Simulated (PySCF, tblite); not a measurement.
# C₅H₁₁GeNO: geometry, infrared bands and NMR shifts

Wanted: the infrared bands and NMR shifts of C₅H₁₁GeNO (`C=C[C@@H](C=O)[Ge@H]([CH3])[NH2]`), by calculation.

Computed with tblite 0.8.0 and PySCF 2.14.0, with density-fitted response routines of our own, on a single molecule in the gas phase. Atoms are numbered from 0 throughout.

### Step 1. The molecule as given

19 atoms, charge 0, multiplicity 1; geometry from: force field or distance geometry start.

Bonds of the start (Å): C0–C1 1.33, C1–C2 1.50, C2–C3 1.49, C3–O4 1.23, C2–Ge5 1.97, Ge5–C6 1.94, Ge5–N7 1.85, C0–H8 1.08, C0–H9 1.08, C1–H10 1.09, C2–H11 1.11, C3–H12 1.10, Ge5–H13 1.55, C6–H14 1.11, C6–H15 1.11, C6–H16 1.11, N7–H17 1.05, N7–H18 1.05.

### Step 2. Geometry optimisation with GFN2-xTB

What the job is given:

```
{"job": {"kind": "relax", "xc": "GFN2-xTB", "basis": "xTB"}, "charge": 0, "multiplicity": 1}
C      2.423500     1.223100    -0.117800
C      1.672200     0.391500     0.606500
C      0.792200    -0.642400    -0.024900
C      0.337000    -1.645000     0.975100
O      0.581100    -2.839200     0.828700
Ge    -0.791200     0.228000    -0.805200
C     -1.760500     1.194000     0.574200
N     -1.892300    -1.051100    -1.565500
H      2.393700     1.187500    -1.200700
H      3.047700     1.955700     0.374800
H      1.730900     0.453000     1.698100
H      1.334800    -1.155600    -0.842300
H     -0.217300    -1.335800     1.875100
H     -0.324900     1.228300    -1.896900
H     -2.637500     1.711500     0.126100
H     -1.095400     1.943500     1.058000
H     -2.110900     0.479100     1.353100
H     -1.307800    -1.616100    -2.227400
H     -2.185200    -1.700600    -0.796400
```

Started as:

```sh
$ OMP_NUM_THREADS=1 python probes_run.py task.json out
```

The driver reads the jobs from task.json and runs them one after another.

Output:

```text
step      E/eV     max force
  0    -684.37684    2.209
  1    -684.49612    2.392
  2    -684.56286    0.742
  3    -684.58549    0.394
  4    -684.61013    0.464
  5    -684.62375    0.463
  6    -684.64113    0.329
  7    -684.65673    0.326
  8    -684.66859    0.333
  9    -684.68345    0.403
 10    -684.69570    0.330
 11    -684.70617    0.252
 12    -684.71608    0.262
 13    -684.72668    0.278
 14    -684.73840    0.379
 15    -684.75154    0.341
 16    -684.76427    0.285
 17    -684.77474    0.258
 18    -684.78316    0.202
 19    -684.78950    0.206
 20    -684.79400    0.223
 21    -684.79791    0.402
 22    -684.80249    0.264
 23    -684.80983    0.185
 24    -684.81318    0.137
 25    -684.81780    0.167
 26    -684.82131    0.139
 27    -684.82462    0.165
 28    -684.82686    0.139
 29    -684.82871    0.173
 30    -684.83090    0.155
 31    -684.83402    0.109
 32    -684.83608    0.124
 33    -684.83768    0.107
 34    -684.83883    0.074
 35    -684.83970    0.065
 36    -684.84045    0.064
 37    -684.84120    0.069
 38    -684.84191    0.066
 39    -684.84257    0.053
 40    -684.84314    0.071
 41    -684.84362    0.065
 42    -684.84402    0.055
 43    -684.84440    0.066
 44    -684.84473    0.055
 45    -684.84499    0.044
 46    -684.84518    0.032
 47    -684.84536    0.040
 48    -684.84562    0.070
 49    -684.84602    0.092
 50    -684.84653    0.094
 51    -684.84701    0.063
 52    -684.84740    0.044
 53    -684.84779    0.049
 54    -684.84826    0.080
 55    -684.84874    0.076
 56    -684.84913    0.047
 57    -684.84944    0.040
 58    -684.84976    0.076
 59    -684.85012    0.088
 60    -684.85043    0.073
 61    -684.85063    0.032
 62    -684.85079    0.028
 63    -684.85098    0.058
 64    -684.85125    0.061
 65    -684.85151    0.042
 66    -684.85167    0.025
 67    -684.85178    0.036
 68    -684.85194    0.055
 69    -684.85214    0.058
 70    -684.85236    0.039
 71    -684.85254    0.032
 72    -684.85270    0.036
 73    -684.85289    0.049
 74    -684.85315    0.046
 75    -684.85343    0.036
 76    -684.85368    0.042
 77    -684.85391    0.051
 78    -684.85423    0.062
 79    -684.85465    0.071
 80    -684.85507    0.054
 81    -684.85531    0.029
 82    -684.85543    0.026
 83    -684.85554    0.034
 84    -684.85566    0.034
 85    -684.85576    0.023
 86    -684.85583    0.020
 87    -684.85589    0.026
 88    -684.85599    0.042
 89    -684.85614    0.048
 90    -684.85628    0.033
 91    -684.85638    0.017
 92    -684.85644    0.019
 93    -684.85653    0.030
 94    -684.85666    0.039
 95    -684.85682    0.032
 96    -684.85695    0.022
 97    -684.85703    0.027
 98    -684.85713    0.034
 99    -684.85729    0.045
100    -684.85748    0.040
101    -684.85760    0.023
102    -684.85765    0.012
103    -684.85767    0.012
104    -684.85769    0.014
105    -684.85774    0.019
106    -684.85780    0.020
107    -684.85788    0.022
108    -684.85794    0.018
109    -684.85801    0.018
110    -684.85809    0.018
111    -684.85816    0.017
112    -684.85822    0.032
113    -684.85828    0.018
114    -684.85837    0.023
115    -684.85847    0.030
116    -684.85854    0.021
117    -684.85859    0.018
118    -684.85863    0.014
119    -684.85867    0.014
120    -684.85872    0.017
121    -684.85876    0.016
122    -684.85879    0.012
123    -684.85882    0.013
124    -684.85886    0.015
125    -684.85890    0.012
126    -684.85893    0.009
```

Relaxation path: (not every step is listed)

| step | energy from step 0 (eV) | largest force (eV/Å) |
| --- | --- | --- |
| 0 | 0.0000 | 2.2090 |
| 1 | -0.1193 | 2.3924 |
| 2 | -0.1860 | 0.7424 |
| 3 | -0.2087 | 0.3940 |
| 4 | -0.2333 | 0.4636 |
| 5 | -0.2469 | 0.4630 |
| 6 | -0.2643 | 0.3290 |
| 7 | -0.2799 | 0.3261 |
| 8 | -0.2917 | 0.3335 |
| 19 | -0.4127 | 0.2062 |
| 30 | -0.4541 | 0.1551 |
| 41 | -0.4668 | 0.0651 |
| 52 | -0.4706 | 0.0444 |
| 63 | -0.4741 | 0.0578 |
| 74 | -0.4763 | 0.0460 |
| 85 | -0.4789 | 0.0235 |
| 96 | -0.4801 | 0.0220 |
| 107 | -0.4810 | 0.0217 |
| 118 | -0.4818 | 0.0143 |
| 121 | -0.4819 | 0.0156 |
| 122 | -0.4819 | 0.0124 |
| 123 | -0.4820 | 0.0128 |
| 124 | -0.4820 | 0.0149 |
| 125 | -0.4821 | 0.0121 |
| 126 | -0.4821 | 0.0090 |

Distances of close pairs at the start and the end, largest changes first:

| bond | before (Å) | after (Å) | change (Å) |
| --- | --- | --- | --- |
| C2–Ge5 | 1.968 | 2.082 | +0.114 |
| Ge5–N7 | 1.851 | 1.808 | -0.043 |
| N7–H17 | 1.048 | 1.011 | -0.037 |
| N7–H18 | 1.048 | 1.012 | -0.036 |
| Ge5–H13 | 1.552 | 1.516 | -0.036 |
| Ge5–C6 | 1.943 | 1.972 | +0.029 |
| C6–H15 | 1.113 | 1.086 | -0.027 |
| C6–H16 | 1.114 | 1.087 | -0.027 |

The final coordinates are the input of the step that follows.

### Step 3. Infrared spectrum with GFN2-xTB

What the job is given:

```
{"job": {"kind": "ir", "xc": "GFN2-xTB", "basis": "xTB"}, "charge": 0, "multiplicity": 1}
C      2.730005     1.122114    -0.102462
C      1.751277     0.530980     0.563409
C      0.912472    -0.551814     0.018682
C      0.395471    -1.522703     0.984427
O     -0.108678    -2.582575     0.689125
Ge    -0.864250     0.199898    -0.764696
C     -1.948604     1.042428     0.650984
N     -1.868423    -1.053675    -1.594512
H      2.984858     0.830456    -1.108500
H      3.314802     1.915075     0.330187
H      1.511444     0.842373     1.573086
H      1.374765    -1.049755    -0.834657
H      0.424287    -1.190770     2.042870
H     -0.428375     1.162973    -1.851592
H     -2.874226     1.424965     0.230803
H     -1.412203     1.865588     1.114114
H     -2.195394     0.313908     1.419439
H     -1.444015    -1.529313    -2.379212
H     -2.265016    -1.760902    -0.988957
```

Output:

```text
mode    cm-1     km/mol
  1      33.8      1.03
  2      63.7      0.07
  3      85.0      9.31
  4     106.7      4.26
  5     119.7      0.35
  6     156.0     12.23
  7     175.1      2.44
  8     195.0     12.07
  9     200.6     25.64
 10     208.7      4.09
 11     241.8      0.98
 12     395.6     36.08
 13     483.0     15.15
 14     536.6     12.08
 15     558.1    261.02
 16     575.3      5.40
 17     602.3    107.44
 18     621.8    109.69
 19     670.6      1.45
 20     690.8     98.28
 21     775.7    168.15
 22     802.8     92.56
 23     814.8     83.47
 24     875.4     21.44
 25     902.3     16.47
 26     945.6     20.86
 27     997.8     32.83
 28    1016.9     80.21
 29    1125.0     77.01
 30    1160.6     22.42
 31    1221.1      1.04
 32    1305.8      5.71
 33    1313.3      7.32
 34    1386.7     15.59
 35    1417.4      8.07
 36    1448.3      2.08
 37    1451.2      1.63
 38    1486.1     32.81
 39    1695.6     61.10
 40    1716.2    427.81
 41    1892.0    395.29
 42    2725.6    142.25
 43    2957.0     20.42
 44    3012.6     16.07
 45    3025.6      8.71
 46    3027.7     17.99
 47    3037.6     44.00
 48    3096.9     22.09
 49    3129.7     43.80
 50    3409.7      5.84
 51    3433.8      0.09
```

The strongest bands and the atoms that carry them (share of the mass-weighted mode):

| cm⁻¹ | km/mol | atoms |
| --- | --- | --- |
| 558 | 261.0 | N7 42 %, H18 17 %, H13 14 %, H17 12 % |
| 602 | 107.4 | H13 44 %, N7 14 %, H16 11 % |
| 622 | 109.7 | H13 75 % |
| 691 | 98.3 | H17 35 %, N7 30 %, H18 13 % |
| 776 | 168.2 | H14 33 %, H15 25 %, C6 14 % |
| 1716 | 427.8 | C3 60 %, O4 37 % |
| 1892 | 395.3 | H13 99 % |
| 2726 | 142.2 | H12 94 % |

### Step 4. Nuclear shieldings: PBE0/pcSseg-1

Same as in step 3 but for these lines:

```diff
@@ -1,2 +1,2 @@
-{"job": {"kind": "ir", "xc": "GFN2-xTB", "basis": "xTB"}, "charge": 0, "multiplicity": 1}
+{"job": {"kind": "nmr", "xc": "PBE0", "basis": "pcSseg-1"}, "charge": 0, "multiplicity": 1}
 C      2.730005     1.122114    -0.102462
```

Level: GIAO PBE0/pcSseg-1 NMR shielding, non-relativistic, gas phase.

Output:

```text
coarse grid: 70808 points
cycle   1  E = -2402.9995566839  dE =  2.478e-01  |g| = 1.245e+00  |ddm| = 3.985e+00
cycle   2  E = -2402.4907951211  dE =  5.088e-01  |g| = 2.006e+00  |ddm| = 2.997e+00
cycle   3  E = -2403.1790767515  dE = -6.883e-01  |g| = 4.373e-01  |ddm| = 2.560e+00
cycle   4  E = -2403.2147982490  dE = -3.572e-02  |g| = 9.812e-02  |ddm| = 4.296e-01
cycle   5  E = -2403.2162029163  dE = -1.405e-03  |g| = 2.696e-02  |ddm| = 8.629e-02
cycle   6  E = -2403.2163543158  dE = -1.514e-04  |g| = 9.719e-03  |ddm| = 2.612e-02
cycle   7  E = -2403.2163758808  dE = -2.156e-05  |g| = 2.421e-03  |ddm| = 9.862e-03
cycle   8  E = -2403.2163770910  dE = -1.210e-06  |g| = 7.652e-04  |ddm| = 3.037e-03
final grid: 150376 points
cycle   9  E = -2403.2164374070  dE =  1.955e-07  |g| = 1.418e-03  |ddm| = 3.357e-03
cycle  10  E = -2403.2164360946  dE =  1.312e-06  |g| = 2.816e-03  |ddm| = 3.735e-03
cycle  11  E = -2403.2164378726  dE = -1.778e-06  |g| = 2.331e-04  |ddm| = 2.546e-03
cycle  12  E = -2403.2164378835  dE = -1.091e-08  |g| = 3.525e-05  |ddm| = 2.110e-04
cycle  13  E = -2403.2164378837  dE = -2.456e-10  |g| = 8.020e-06  |ddm| = 3.222e-05
converged SCF energy = -2403.2164378837

GIAO shielding tensors (ppm)
atom      isotropic    diamagn.    paramagn.     s11        s22        s33       span
  0 C       67.151     253.251    -186.100    -42.754     82.557    161.651    204.406
  1 C       47.611     257.251    -209.641    -70.244     52.236    160.840    231.083
  2 C      119.389     257.241    -137.852     96.892    129.823    131.451     34.559
  3 C      -17.626     250.313    -267.940   -107.461    -31.985     86.567    194.028
  4 O     -315.301     400.405    -715.706   -918.030   -382.303    354.431   1272.461
  5 Ge    1310.171    2758.331   -1448.160   1209.739   1325.609   1395.164    185.425
  6 C      191.157     252.263     -61.105    183.502    193.243    196.727     13.225
  7 N      245.898     321.841     -75.943    230.908    240.613    266.172     35.264
  8 H       26.367      31.929      -5.562     22.855     25.113     31.132      8.277
  9 H       26.373      29.055      -2.682     23.421     25.300     30.398      6.977
 10 H       25.142      32.724      -7.581     22.435     24.720     28.272      5.837
 11 H       28.249      35.474      -7.225     24.585     27.313     32.849      8.264
 12 H       21.722      30.815      -9.093     19.429     20.594     25.142      5.714
 13 H       26.973      31.108      -4.135     20.778     22.362     37.779     17.001
 14 H       31.303      28.746       2.557     25.766     28.056     40.089     14.323
 15 H       31.296      31.439      -0.143     25.709     29.024     39.155     13.446
 16 H       31.378      31.451      -0.073     26.464     29.154     38.516     12.051
 17 H       31.282      32.910      -1.627     23.570     26.376     43.901     20.332
 18 H       30.752      33.236      -2.483     23.363     26.629     42.265     18.902
```

It took 46 s on 1 thread of Arm Neoverse V2, shared host; peak memory 1 GiB.

Shifts follow as δ = σ(reference) − σ, with reference shieldings (ppm) from runs at the same level and on the same kind of geometry: 1H TMS 31.72, 13C TMS 186.9, 15N NH3 267.7, 17O H2O 336.1, 73Ge GeMe4 1331. The references are single molecules in the gas phase, so shifts against H2O, NH3, PH3, H3PO4 or CFCl3 are not on the usual liquid scales and can be off by tens of ppm. Atoms listed in one row are averaged.

| atoms | environment | σ (ppm) | δ (ppm) |
| --- | --- | --- | --- |
| C3 | aldehyde carbonyl carbon | -17.6 | 204.6 |
| C1 | alkene CH | 47.6 | 139.3 |
| C0 | terminal =CH2 carbon | 67.2 | 119.8 |
| C2 | sp3 CH bonded to Ge, α to a carbonyl | 119.4 | 67.5 |
| C6 | methyl carbon bonded to Ge | 191.2 | -4.2 |
| H12 | hydrogen on an aldehyde carbonyl carbon | 21.72 | 10.00 |
| H10 | hydrogen on an alkene CH | 25.14 | 6.57 |
| H8 | hydrogen on a terminal =CH2 carbon | 26.37 | 5.35 |
| H9 | hydrogen on a terminal =CH2 carbon | 26.37 | 5.34 |
| H13 | hydrogen on a germanium bonded to 2 C, N | 26.97 | 4.74 |
| H11 | hydrogen on an sp3 CH bonded to Ge, α to a carbonyl | 28.25 | 3.47 |
| H17, H18 | hydrogen on a nitrogen bonded to Ge | 31.02 | 0.70 |
| H14, H15, H16 | hydrogen on a methyl carbon bonded to Ge | 31.33 | 0.39 |
| O4 | aldehyde oxygen | -315.3 | 651.4 |
| Ge5 | germanium bonded to 2 C, N, H | 1310 | 21 |
| N7 | nitrogen bonded to Ge, 2 H | 245.9 | 21.8 |

Charges from the same density, by scheme (e):

| atoms | Mulliken | IAO | Hirshfeld | ESP fit |
| --- | --- | --- | --- | --- |
| C0 | -0.13 | -0.33 | -0.11 | -0.50 |
| C1 | -0.16 | -0.14 | -0.05 | -0.10 |
| C2 | -0.54 | -0.39 | -0.11 | -0.41 |
| C3 | 0.32 | 0.25 | 0.11 | 0.60 |
| O4 | -0.39 | -0.43 | -0.25 | -0.56 |
| Ge5 | 0.74 | 0.92 | 0.43 | 0.81 |
| C6 | -0.54 | -0.69 | -0.20 | -0.71 |
| N7 | -0.65 | -0.79 | -0.32 | -1.02 |

Mayer bond orders: C0–C1 1.96, C1–C2 0.97, C2–C3 0.99, C3–O4 1.94, C2–Ge5 0.72, Ge5–C6 1.01, Ge5–N7 1.01.

### Step 5. What came out

| quantity | value |
| --- | --- |
| strongest single infrared mode (GFN2-xTB) | 1716 cm⁻¹, 428 km/mol |
| zero-point energy (GFN2-xTB) | 90.5 kcal/mol |
| 13C shifts against TMS (PBE0/pcSseg-1) | 204.6, 139.3, 119.8, 67.5, -4.2 ppm |
| 1H shifts against TMS (PBE0/pcSseg-1, means over atoms taken as alike) | 10.00, 6.57, 5.35, 5.34, 4.74, 3.47, 0.70, 0.39 ppm |
| 17O shifts against H2O (PBE0/pcSseg-1) | 651.4 ppm |
| 73Ge shifts against GeMe4 (PBE0/pcSseg-1) | 21 ppm |
| 15N shifts against NH3 (PBE0/pcSseg-1) | 21.8 ppm |

**Reading.** The optimisation took 126 steps and gained 0.482 eV; among the close pairs (by a distance rule), C2–Ge5 changed most, from 1.968 to 2.082 Å. All 51 modes are real, so the xTB geometry is a minimum. The strongest single mode, at 1716 cm⁻¹, moves mainly C3 and O4. Unscaled tight-binding wavenumbers are off by several per cent, some by more. Its intensities can rank the bands wrongly. The most deshielded carbon is C3 (aldehyde carbonyl carbon), at 204.6 ppm: the double bond to the heteroatom, with no lone-pair donor beside it, deshields it most. The most deshielded hydrogen is H12 (hydrogen on an aldehyde carbonyl carbon), at 10.00 ppm: the formyl region, downfield of aromatic protons. At PBE0/pcSseg-1: The widest tensor belongs to O4: span 1272 ppm, with a paramagnetic part of -716 ppm. Spin-orbit coupling is left out, which matters for shieldings and couplings at and beside the heavy atoms.
